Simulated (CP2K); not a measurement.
# CuNH4S (SMILES [NH3+][Cu-][SH]): GFN1-xTB

What is the vertical ionisation energy of CuNH4S at GFN1-xTB? 

The results are computed with CP2K 2026.2.

2 further runs of the same task are left out: 1 that didn't finish, 1 set aside as unsound or not needed.

### 1 The molecule

The species is CuNH4S (7 atoms), meant as a singlet with charge 0. As SMILES, `[NH3+][Cu-][SH]`. The shape comes from GFN2-xTB, which is rough for such elements, and wasn't checked as a minimum. This is one conformer, not always the lowest.

Bond lengths: N1–Cu2 1.922 Å, Cu2–S3 2.155 Å, N1–H4 1.017 Å, N1–H5 1.017 Å, N1–H6 1.017 Å, S3–H7 1.322 Å. Angles: N1–Cu2–S3 176.4°, Cu2–N1–H4 109.5°, Cu2–N1–H5 110.2°, Cu2–N1–H6 108.8°, Cu2–S3–H7 96.4°, H4–N1–H5 109.5°, H4–N1–H6 109.4°, H5–N1–H6 109.5°.

### 2 Energy and gradient at GFN1-xTB

molecule.xyz reads:

```xyz
7

N     -1.052760     0.580980    -0.577280
Cu     0.368130    -0.222540     0.437890
S      1.890880    -1.096010     1.687470
H     -1.777930    -0.110280    -0.751210
H     -0.696570     0.930610    -1.463160
H     -1.442700     1.351970    -0.040980
H      2.710950    -1.434720     0.707270
```

molecule.inp reads:

```
&GLOBAL
    PROJECT_NAME molecule
    RUN_TYPE ENERGY_FORCE
    PRINT_LEVEL MEDIUM
&END

&FORCE_EVAL
    METHOD QS
    &DFT
        CHARGE 0
        MULTIPLICITY 1
        ! Quickstep
        &QS
            METHOD XTB
            EPS_DEFAULT 1.0E-10
            &XTB
                GFN_TYPE 1
                CHECK_ATOMIC_CHARGES F
            &END
        &END
        ! no periodic images
        &POISSON
            PERIODIC NONE
            POISSON_SOLVER ANALYTIC
        &END
        &SCF
            SCF_GUESS ATOMIC
            EPS_SCF 1.0E-06
            MAX_SCF 100
            &DIAGONALIZATION
                ALGORITHM STANDARD
            &END
            &MIXING
                METHOD DIRECT_P_MIXING
                ALPHA 0.4
            &END
        &END
        ! extra output
        &PRINT
            &MOMENTS
                PERIODIC F
                REFERENCE COM
                MAX_MOMENT 1
            &END
            &MO ON
                ENERGIES T
                OCCUPATION_NUMBERS T
                NDIGITS 6
                &EACH
                    QS_SCF 0
                &END
                ADD_LAST NUMERIC
            &END
            &HIRSHFELD OFF
            &END
        &END
    &END
    &SUBSYS
        ! box in angstrom
        &CELL
            ABC [angstrom] 16.5 14.8 15.2
            PERIODIC NONE
        &END
        &TOPOLOGY
            COORD_FILE_NAME molecule.xyz
            COORD_FILE_FORMAT XYZ
            &CENTER_COORDINATES
            &END
        &END
    &END
    &PRINT
        &FORCES ON
        &END
    &END
&END
```

Started as:

```
$ OMP_NUM_THREADS=1 cp2k.psmp -i molecule.inp > molecule.out 2>&1
```

Standard output (excerpt; [...] marks lines left out):

```text
CP2K| version string:                                       CP2K version 2026.2
[...]
 GLOBAL| Method name                                                        CP2K
[...]
 GLOBAL| Run type                                                   ENERGY_FORCE
[...]
                             - Atoms:                                          7
[...]
                             - Spherical basis functions:                     30
[...]
 Number of electrons:                                                         26
[...]
     1 P_Mix/Diag. 0.40E+00    0.0     0.34485033       -13.5458044653 -1.35E+01
[...]
    10 DIIS/Diag.  0.27E-06    0.0     0.00000042       -13.5907854027 -4.79E-11
  *** SCF run converged in    10 steps ***
[...]
 TB_DIPOLE| Moment [Debye]         -3.46717675       2.04679225      -3.50176838
 TB_DIPOLE| Derivative [a.u.]       0.00000000       0.00000000       0.00000000
[...]
 ENERGY| Total FORCE_EVAL ( QS ) energy [hartree]            -13.590785402662362
 FORCES| Atomic forces [hartree/bohr]
 FORCES|   Atom     x               y               z               |f|
 FORCES|      1 -1.43858555E-02  7.63186774E-03 -9.42639319E-03   1.88163528E-02
 FORCES|      2  2.49502476E-02 -1.39418493E-02  1.76028961E-02   3.35671263E-02
 FORCES|      3 -7.92769025E-03  4.36601758E-03 -4.19803975E-03   9.97666878E-03
 FORCES|      4  3.58680822E-03  9.78109599E-03 -1.17491518E-03   1.04840573E-02
 FORCES|      5 -7.75456439E-03 -1.48222705E-03  6.64788616E-03   1.03210783E-02
 FORCES|      6 -2.53959420E-05 -5.63260108E-03 -8.49957429E-03   1.01965486E-02
 FORCES|      7  1.55645031E-03 -7.22303873E-04 -9.51859865E-04   1.96221754E-03
 FORCES| Sum    -1.26634814E-16 -1.38127357E-16 -9.18319240E-17
 FORCES| Total atomic force                                       2.08683121E-16
[...]
```

Run time: 1.1 s. Hardware: 1 thread of Intel Xeon Platinum 8488C (Sapphire Rapids), shared host; peak memory 0.19 GiB.

### 3 The doublet cation at the same level

molecule.xyz is that of step 2.

qs.inp reads:

```
&GLOBAL
  PROJECT qs
  RUN_TYPE ENERGY_FORCE
  PRINT_LEVEL MEDIUM
&END GLOBAL

&FORCE_EVAL
  METHOD QS
  &DFT
    CHARGE 1
    MULTIPLICITY 2
    UNRESTRICTED_KOHN_SHAM T
    &QS
      METHOD XTB
      EPS_DEFAULT 1.0E-10
      &XTB
        GFN_TYPE 1
        CHECK_ATOMIC_CHARGES F
      &END XTB
    &END QS
    &POISSON
      PERIODIC NONE
      POISSON_SOLVER ANALYTIC
    &END POISSON
    # self-consistent field
    &SCF
      SCF_GUESS ATOMIC
      EPS_SCF 1.0E-06
      MAX_SCF 50
      &OT
        MINIMIZER DIIS
        PRECONDITIONER FULL_ALL
      &END OT
      &OUTER_SCF
        EPS_SCF 1.0E-06
        MAX_SCF 8
      &END OUTER_SCF
    &END SCF
    # extra output
    &PRINT
      &MOMENTS
        PERIODIC F
        REFERENCE COM
        MAX_MOMENT 1
      &END MOMENTS
      &MO_CUBES
        NLUMO 5
        NHOMO -1
        WRITE_CUBE F
      &END MO_CUBES
      &HIRSHFELD OFF
      &END HIRSHFELD
    &END PRINT
  &END DFT
  # structure
  &SUBSYS
    &CELL
      ABC 16.5 14.8 15.2
      PERIODIC NONE
    &END CELL
    &TOPOLOGY
      COORD_FILE_NAME molecule.xyz
      COORD_FILE_FORMAT XYZ
      &CENTER_COORDINATES
      &END CENTER_COORDINATES
    &END TOPOLOGY
  &END SUBSYS
  &PRINT
    &FORCES ON
    &END FORCES
  &END PRINT
&END FORCE_EVAL
```

Started as:

```
$ OMP_NUM_THREADS=1 cp2k.psmp -i qs.inp -o qs.out
```

Standard output (excerpt; [...] marks lines left out):

```text
CP2K| version string:                                       CP2K version 2026.2
[...]
 GLOBAL| Method name                                                        CP2K
[...]
 GLOBAL| Run type                                                   ENERGY_FORCE
[...]
                             - Atoms:                                          7
[...]
                             - Spherical basis functions:                     30
[...]
 Number of electrons:                                                         13
[...]
     1 OT DIIS     0.15E+00    0.0     0.03062233       -13.0314680972 -1.30E+01
[...]
    36 OT DIIS     0.15E+00    0.0     0.00000045       -13.1060399957 -7.97E-09
  *** SCF run converged in    36 steps ***
[...]
 TB_DIPOLE| Moment [Debye]         -2.71837753       1.66492913      -3.52314974
 TB_DIPOLE| Derivative [a.u.]       0.00000000       0.00000000       0.00000000
[...]
 ENERGY| Total FORCE_EVAL ( QS ) energy [hartree]            -13.106039996058730
 FORCES| Atomic forces [hartree/bohr]
 FORCES|   Atom     x               y               z               |f|
 FORCES|      1 -8.54584358E-04 -2.05049862E-03 -4.87665301E-05   2.22198947E-03
 FORCES|      2  2.27446999E-02 -9.36407053E-03  1.80928345E-02   3.05345354E-02
 FORCES|      3 -1.03021765E-02  4.74535603E-03 -1.00471430E-02   1.51525024E-02
 FORCES|      4 -1.27600969E-03  1.00065727E-02 -3.75673814E-03   1.07644219E-02
 FORCES|      5 -9.42770222E-03  6.50203451E-04  2.57478227E-03   9.79458204E-03
 FORCES|      6 -3.65618245E-03 -2.29949053E-03 -8.62068211E-03   9.64217231E-03
 FORCES|      7  2.77195535E-03 -1.68807252E-03  1.80571297E-03   3.71401731E-03
 FORCES| Sum     7.80625564E-17  1.11239143E-16 -1.23165367E-16
 FORCES| Total atomic force                                       1.83405608E-16
[...]
```

Wall time 3.9 s (1 thread of Intel Xeon Platinum 8488C (Sapphire Rapids), shared host); peak memory 0.19 GiB.

### 4 Summary of results

At GFN1-xTB:

| quantity | value |
| --- | --- |
| singlet CuNH4S: total energy | -13.59079 Eh |
| singlet CuNH4S: dipole moment (from atomic charges alone) | 5.34 D |
| singlet CuNH4S: HOMO energy | -9.68 eV |
| singlet CuNH4S: dispersion energy | -4.69 kJ/mol |
| singlet CuNH4S: largest force on an atom | 1.726 eV/Å |
| doublet cation: total energy | -13.10604 Eh |
| doublet cation: HOMO energy (highest over α and β) | -16.45 eV |
| doublet cation: dispersion energy | -4.69 kJ/mol |
| doublet cation: largest force on an atom | 1.570 eV/Å |
| vertical ionisation energy (to the doublet cation) | 13.191 eV |

In words: Removing an electron at fixed nuclei costs 13.19 eV (1273 kJ/mol). The largest force (singlet CuNH4S) is 1.73 eV/Å: the shape isn't a stationary point for this species at this level. xTB total energies overstate such differences by several eV unless an empirical shift is taken off; none is applied here. The dipole (singlet CuNH4S) comes from point charges on the atoms alone, without atomic dipoles, so it is partial.
